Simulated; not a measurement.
# BH2OP: interaction energy of a dimer with the counterpoise correction

The task is the interaction energy of a dimer with the counterpoise correction, for BH2OP. SMILES: B1OP1.

All numbers are computed with an electronic-structure code, driven from Python. Level of theory: PBE+D4/cc-pVDZ.

### Step 1. The system

Bond lengths: B1–O2 1.504 Å, B1–P3 2.018 Å, O2–P3 1.680 Å, B1–H4 1.143 Å, P3–H5 1.481 Å. Angles: B1–O2–P3 78.4°, O2–B1–P3 54.7°, O2–B1–H4 146.5°, P3–B1–H4 134.2°, B1–P3–O2 46.9°, B1–P3–H5 90.5°, O2–P3–H5 94.0°.

No structure file is read: the coordinates are typed or built in the script.

### Step 2. The script

bh2op.py reads:

```python
"""Binding of a BH2OP dimer at a trial geometry."""

import dft as az

BASIS_SET = "cc-pVDZ"
XC = "PBE"
DISPERSION = "d4"

FIRST = [
    ("B", (-0.3064, -0.7857, -0.111)),
    ("O", (-0.7585, 0.33, 0.7898)),
    ("P", (0.2211, 1.1529, -0.2997)),
    ("H", (-0.619, -1.6018, -0.8478)),
    ("H", (1.4627, 0.9045, 0.4688)),
]
SECOND = [
    ("B", (-2.448, -0.4469, -3.7741)),
    ("O", (-1.0169, -0.1822, -3.3967)),
    ("P", (-0.9856, -1.8353, -3.6968)),
    ("H", (-3.2975, -0.2242, -4.5058)),
    ("H", (-1.3843, -2.1989, -2.3174)),
]

def energy(atoms, ghosts=()):
    molecule = az.Crystal.molecule()
    for symbol, xyz in atoms:
        molecule = molecule.atom(symbol, xyz)
    calc = (
        molecule.calculation()
        .basis(gaussian=BASIS_SET)
        .functional(XC, dispersion=DISPERSION)
        .scf(lower_state_search="light")
    )
    deck = calc.input()
    if ghosts:
        deck = deck.set(az.key.basis.gaussian.ghost_atoms, [{"symbol": s, "position_ang": list(xyz)} for s, xyz in ghosts])
    return az.Session.from_dict(deck).plan().execute().report["free_energy_ev"]


def main() -> None:
    # ghost atoms carry the functions of the partner
    both = energy(FIRST + SECOND)
    alone = energy(FIRST) + energy(SECOND)
    ghosted = energy(FIRST, SECOND) + energy(SECOND, FIRST)
    print(f"dimer {both:.6f} eV")
    print(f"interaction, uncorrected   {96.485332 * (both - alone):8.3f} kJ/mol")
    print(f"interaction, counterpoise  {96.485332 * (both - ghosted):8.3f} kJ/mol")
    print(f"basis-set superposition    {96.485332 * (alone - ghosted):8.3f} kJ/mol")


if __name__ == "__main__":
    main()
```

### Step 3. Running it

The run is started by

```
$ python bh2op.py
```

Output:

```text
dimer -24071.417749 eV
interaction, uncorrected     -5.097 kJ/mol
interaction, counterpoise    -0.074 kJ/mol
basis-set superposition       5.023 kJ/mol
```

Run time: 9 s. Hardware: 1 thread of Arm Neoverse V2, shared host; peak memory 0.21 GiB.

### Step 4. What each run gave

From the records of these 5 runs:

```
run    system  ghost atoms  energy (eV)  SCF cycles  CPU time (s)
  1  B2H4O2P2      not set  -24071.4177          20           2.9
  2     BH2OP      not set  -12035.6824          17          0.67
  3     BH2OP      not set  -12035.6825          17          0.67
  4     BH2OP  a list of 5  -12035.6956          17           2.1
  5     BH2OP  a list of 5  -12035.7214          17           2.1
```

Totals carry meaning only in balanced differences at one level of theory.

### Step 5. Outcome

| quantity | value |
| --- | --- |
| interaction energy, uncorrected | -5.097 kJ/mol |
| interaction energy, counterpoise | -0.074 kJ/mol |
| runs compared | 5 |

The counterpoise correction takes away 99 % of the apparent binding. Uncorrected it is -5.097 kJ/mol, with the counterpoise correction -0.074 kJ/mol; the difference, 5.023 kJ/mol, is the superposition error. The dimer is a generated trial pose of unrelaxed monomers, not a minimum, so the figure is no binding energy, and the basis set is small.
